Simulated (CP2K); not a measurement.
# CH7FSi2 (SMILES F[SiH2]C[SiH3]) at PBE/DZVP-MOLOPT-SR-GTH (core potential)

What is the energy change on altering one bond length of CH7FSi2 at PBE/DZVP-MOLOPT-SR-GTH (core potential)? 

Program for the calculation: CP2K 2026.2.

1 further run of the same task is left out (set aside as unsound or not needed).

## (1) Starting point

CH7FSi2 has 11 atoms, charge 0, and is taken as a singlet. As SMILES, `F[SiH2]C[SiH3]`. The shape is that of a PBE0-D4/def2-TZVP optimisation. This is one conformer, not always the lowest.

Bond lengths: F1–Si2 1.604 Å, Si2–C3 1.854 Å, C3–Si4 1.877 Å, Si2–H5 1.484 Å, Si2–H6 1.484 Å, C3–H7 1.097 Å, C3–H8 1.095 Å, Si4–H9 1.485 Å, Si4–H10 1.488 Å, Si4–H11 1.487 Å. Some angles: F1–Si2–C3 109.3°, Si2–C3–Si4 115.3°, F1–Si2–H5 107.5°, F1–Si2–H6 107.1°, C3–Si2–H5 110.7°, C3–Si2–H6 112.0°, Si2–C3–H7 107.4°, Si2–C3–H8 109.5°, Si4–C3–H7 108.3°, Si4–C3–H8 109.0°.

## (2) A single-point energy at PBE/DZVP-MOLOPT-SR-GTH (core potential)

molecule.xyz reads:

```xyz
11

F     -1.629100     1.667400     0.202000
Si    -0.069200     1.498400     0.534400
C      0.349200    -0.305900     0.605500
Si    -0.157200    -1.306900    -0.899700
H      0.694000     2.172900    -0.545000
H      0.175700     2.177500     1.831400
H      1.437100    -0.385200     0.722600
H     -0.101300    -0.751100     1.498900
H     -1.636400    -1.388400    -0.995700
H      0.369900    -0.665700    -2.134100
H      0.392600    -2.686000    -0.812200
```

molecule.inp reads:

```
&GLOBAL
  PROJECT molecule
  RUN_TYPE ENERGY
  PRINT_LEVEL MEDIUM
&END GLOBAL

&FORCE_EVAL
  METHOD Quickstep
  &DFT
    BASIS_SET_FILE_NAME BASIS_MOLOPT
    POTENTIAL_FILE_NAME GTH_POTENTIALS
    &QS
      METHOD GPW
      EPS_DEFAULT 1.0E-10
    &END QS
    &MGRID
      CUTOFF 400
      REL_CUTOFF 50
      NGRIDS 4
    &END MGRID
    &POISSON
      PERIODIC NONE
      POISSON_SOLVER MULTIPOLE
    &END POISSON
    &SCF
      SCF_GUESS ATOMIC
      EPS_SCF 1.0E-06
      MAX_SCF 150
      ADDED_MOS 3
      &DIAGONALIZATION
        ALGORITHM STANDARD
      &END DIAGONALIZATION
      &MIXING
        METHOD BROYDEN_MIXING
        ALPHA 0.3
        NBUFFER 8
      &END MIXING
    &END SCF
    &XC
      &XC_FUNCTIONAL PBE
      &END XC_FUNCTIONAL
    &END XC
    &PRINT
      &MOMENTS
        PERIODIC F
        REFERENCE COM
        MAX_MOMENT 1
      &END MOMENTS
      &MO ON
        ENERGIES T
        OCCUPATION_NUMBERS T
        NDIGITS 6
        &EACH
          QS_SCF 0
        &END EACH
        ADD_LAST NUMERIC
      &END MO
      &HIRSHFELD OFF
      &END HIRSHFELD
    &END PRINT
  &END DFT
  &SUBSYS
    &CELL
      ABC 10.1 11.9 11
      PERIODIC NONE
    &END CELL
    &TOPOLOGY
      COORD_FILE_NAME molecule.xyz
      COORD_FILE_FORMAT XYZ
      &CENTER_COORDINATES
      &END CENTER_COORDINATES
    &END TOPOLOGY
    &KIND F
      BASIS_SET DZVP-MOLOPT-SR-GTH-q7
      POTENTIAL GTH-PBE-q7
    &END KIND
    &KIND Si
      BASIS_SET DZVP-MOLOPT-SR-GTH-q4
      POTENTIAL GTH-PBE-q4
    &END KIND
    &KIND C
      BASIS_SET DZVP-MOLOPT-SR-GTH-q4
      POTENTIAL GTH-PBE-q4
    &END KIND
    &KIND H
      BASIS_SET DZVP-MOLOPT-SR-GTH-q1
      POTENTIAL GTH-PBE-q1
    &END KIND
  &END SUBSYS
&END FORCE_EVAL
```

On the command line:

```
$ OMP_NUM_THREADS=1 cp2k.psmp molecule.inp > molecule.out
```

Log:

```text
CP2K| version string:                                       CP2K version 2026.2
[...]
 GLOBAL| Method name                                                        CP2K
[...]
 GLOBAL| Run type                                                         ENERGY
[...]
 DFT| Spin restricted Kohn-Sham (RKS) calculation                            RKS
 DFT| Multiplicity                                                             1
[...]
 DFT| Charge                                                                   0
[...]
 FUNCTIONAL| PBE:
 QS| Method:                                                                 GPW
[...]
 QS| Density cutoff [a.u.]:                                                200.0
[...]
 QS| Relative density cutoff [a.u.]:                                        25.0
[...]
                             - Atoms:                                         11
[...]
                             - Spherical basis functions:                     87
[...]
 Number of electrons:                                                         26
[...]
     1 NoMix/Diag. 0.30E+00    1.4     1.21989120       -40.9077155223 -4.09E+01
[...]
    19 Broy./Diag. 0.30E+00    1.8     0.00000068       -41.9669097526 -3.46E-06
  *** SCF run converged in    19 steps ***
[...]
  Overlap energy of the core charge distribution:               0.00000058374542
  Self energy of the core charge distribution:               -108.03674321749584
  Core Hamiltonian energy:                                     30.30617519672707
  Hartree energy:                                              47.11314627877047
  Exchange-correlation energy:                                -11.34948859431987
  Total energy:                                               -41.96690975257275
[...]
                     Mulliken Population Analysis
 #  Atom  Element  Kind  Atomic population                           Net charge
       1     F        1          7.333505                             -0.333505
       2     Si       2          3.664291                              0.335709
       3     C        3          4.432945                             -0.432945
       4     Si       2          4.029482                             -0.029482
       5     H        4          0.948777                              0.051223
       6     H        4          0.947235                              0.052765
       7     H        4          0.905661                              0.094339
       8     H        4          0.903330                              0.096670
       9     H        4          0.943543                              0.056457
      10     H        4          0.946402                              0.053598
      11     H        4          0.944827                              0.055173
 # Total charge                             26.000000                 -0.000000
[...]
  Dipole moment [Debye]
    X=  0.1542319E+01 Y= -0.6307652E+00 Z=  0.7327111E+00  Total=      1.8202959
 ENERGY| Total FORCE_EVAL ( QS ) energy [hartree]            -41.966909752572754
[...]
```

It took 34 s on 1 thread of Arm Neoverse V2, shared host; peak memory 1.7 GiB.

## (3) The distorted shape, same level

gas.inp reads:

```
&GLOBAL
  PROJECT_NAME gas
  RUN_TYPE ENERGY
  PRINT_LEVEL MEDIUM
&END GLOBAL

&FORCE_EVAL
  METHOD Quickstep
  &DFT
    BASIS_SET_FILE_NAME BASIS_MOLOPT
    POTENTIAL_FILE_NAME GTH_POTENTIALS
    &QS
      METHOD GPW
      EPS_DEFAULT 1.0E-10
    &END QS
    &MGRID
      CUTOFF 400
      REL_CUTOFF 50
      NGRIDS 4
    &END MGRID
    # isolated system
    &POISSON
      PERIODIC NONE
      POISSON_SOLVER MULTIPOLE
    &END POISSON
    &SCF
      SCF_GUESS ATOMIC
      EPS_SCF 1.0E-06
      MAX_SCF 150
      ADDED_MOS 3
      &DIAGONALIZATION
        ALGORITHM STANDARD
      &END DIAGONALIZATION
      &MIXING
        METHOD BROYDEN_MIXING
        ALPHA 0.3
        NBUFFER 8
      &END MIXING
    &END SCF
    # exchange and correlation
    &XC
      &XC_FUNCTIONAL PBE
      &END XC_FUNCTIONAL
    &END XC
    # extra output
    &PRINT
      &MOMENTS
        PERIODIC F
        REFERENCE COM
        MAX_MOMENT 1
      &END MOMENTS
      &MO ON
        ENERGIES T
        OCCUPATION_NUMBERS T
        NDIGITS 6
        &EACH
          QS_SCF 0
        &END EACH
        ADD_LAST NUMERIC
      &END MO
      &HIRSHFELD OFF
      &END HIRSHFELD
    &END PRINT
  &END DFT
  # structure
  &SUBSYS
    # vacuum box
    &CELL
      ABC 10.6 14 10.9
      PERIODIC NONE
    &END CELL
    &COORD
      SCALED T
      F    0.33168481   0.71458825   0.52850367
      Si   0.47884519   0.70251682   0.55899908
      C    0.56568311   0.41898318   0.57334954
      Si   0.51790953   0.34748318   0.43525780
      H    0.55084519   0.75069539   0.45997156
      H    0.50194896   0.75102396   0.67798991
      H    0.66831519   0.41331889   0.58409266
      H    0.52318311   0.38718318   0.65531284
      H    0.37836236   0.34166175   0.42645046
      H    0.56763594   0.39328318   0.32201009
      H    0.56977745   0.24897604   0.44328532
    &END COORD
    &KIND F
      BASIS_SET DZVP-MOLOPT-SR-GTH-q7
      POTENTIAL GTH-PBE-q7
    &END KIND
    &KIND Si
      BASIS_SET DZVP-MOLOPT-SR-GTH-q4
      POTENTIAL GTH-PBE-q4
    &END KIND
    &KIND C
      BASIS_SET DZVP-MOLOPT-SR-GTH-q4
      POTENTIAL GTH-PBE-q4
    &END KIND
    &KIND H
      BASIS_SET DZVP-MOLOPT-SR-GTH-q1
      POTENTIAL GTH-PBE-q1
    &END KIND
  &END SUBSYS
&END FORCE_EVAL
```

On the command line:

```
$ OMP_NUM_THREADS=1 cp2k.psmp gas.inp > gas.out
```

Log:

```text
CP2K| version string:                                       CP2K version 2026.2
[...]
 GLOBAL| Method name                                                        CP2K
[...]
 GLOBAL| Run type                                                         ENERGY
[...]
 DFT| Spin restricted Kohn-Sham (RKS) calculation                            RKS
 DFT| Multiplicity                                                             1
[...]
 DFT| Charge                                                                   0
[...]
 FUNCTIONAL| PBE:
 QS| Method:                                                                 GPW
[...]
 QS| Density cutoff [a.u.]:                                                200.0
[...]
 QS| Relative density cutoff [a.u.]:                                        25.0
[...]
                             - Atoms:                                         11
[...]
                             - Spherical basis functions:                     87
[...]
 Number of electrons:                                                         26
[...]
     1 NoMix/Diag. 0.30E+00    1.7     1.22076535       -40.7278895338 -4.07E+01
[...]
    27 Broy./Diag. 0.30E+00    2.3     0.00000018       -41.7951657440  4.66E-07
  *** SCF run converged in    27 steps ***
[...]
  Overlap energy of the core charge distribution:               0.00000058246841
  Self energy of the core charge distribution:               -108.03674321749584
  Core Hamiltonian energy:                                     30.00677244216880
  Hartree energy:                                              47.39637472036679
  Exchange-correlation energy:                                -11.16157027147522
  Total energy:                                               -41.79516574396705
[...]
                     Mulliken Population Analysis
 #  Atom  Element  Kind  Atomic population                           Net charge
       1     F        1          7.297598                             -0.297598
       2     Si       2          3.768861                              0.231139
       3     C        3          4.277786                             -0.277786
       4     Si       2          4.060376                             -0.060376
       5     H        4          0.937404                              0.062596
       6     H        4          0.937567                              0.062433
       7     H        4          0.937178                              0.062822
       8     H        4          0.937489                              0.062511
       9     H        4          0.950111                              0.049889
      10     H        4          0.949819                              0.050181
      11     H        4          0.945810                              0.054190
 # Total charge                             26.000000                  0.000000
[...]
  Dipole moment [Debye]
    X=  0.1258493E+01 Y=  0.7134804E+00 Z=  0.6637148E+00  Total=      1.5916583
 ENERGY| Total FORCE_EVAL ( QS ) energy [hartree]            -41.795165743967054
[...]
```

Wall time 61 s (1 thread of Arm Neoverse V2, shared host); peak memory 2.2 GiB.

## (4) What came out

Level: PBE/DZVP-MOLOPT-SR-GTH (core potential).

```
                                                          quantity         value
                                         first shape: total energy  -41.96691 Eh
                                        first shape: dipole moment        1.82 D
                                          first shape: HOMO energy      -7.55 eV
                                          first shape: LUMO energy      -0.43 eV
                                        first shape: HOMO–LUMO gap       7.13 eV
                                     distorted shape: total energy  -41.79517 Eh
                                    distorted shape: dipole moment        1.59 D
                                      distorted shape: HOMO energy      -5.26 eV
                                      distorted shape: LUMO energy      -4.49 eV
                                    distorted shape: HOMO–LUMO gap       0.77 eV
energy change with the Si2–C3 bond stretched from 1.854 to 4.078 Å      4.673 eV
```

What this shows: One bond (distorted shape) is far stretched, which a spin-restricted single reference describes badly; a broken-symmetry solution may lie lower. With the Si2–C3 bond stretched from 1.854 to 4.078 Å the energy rises by 4.67 eV (108 kcal/mol). The first shape isn't relaxed at this level, so the change isn't measured from a minimum. A restricted reference can't describe the breaking bond well at this length.
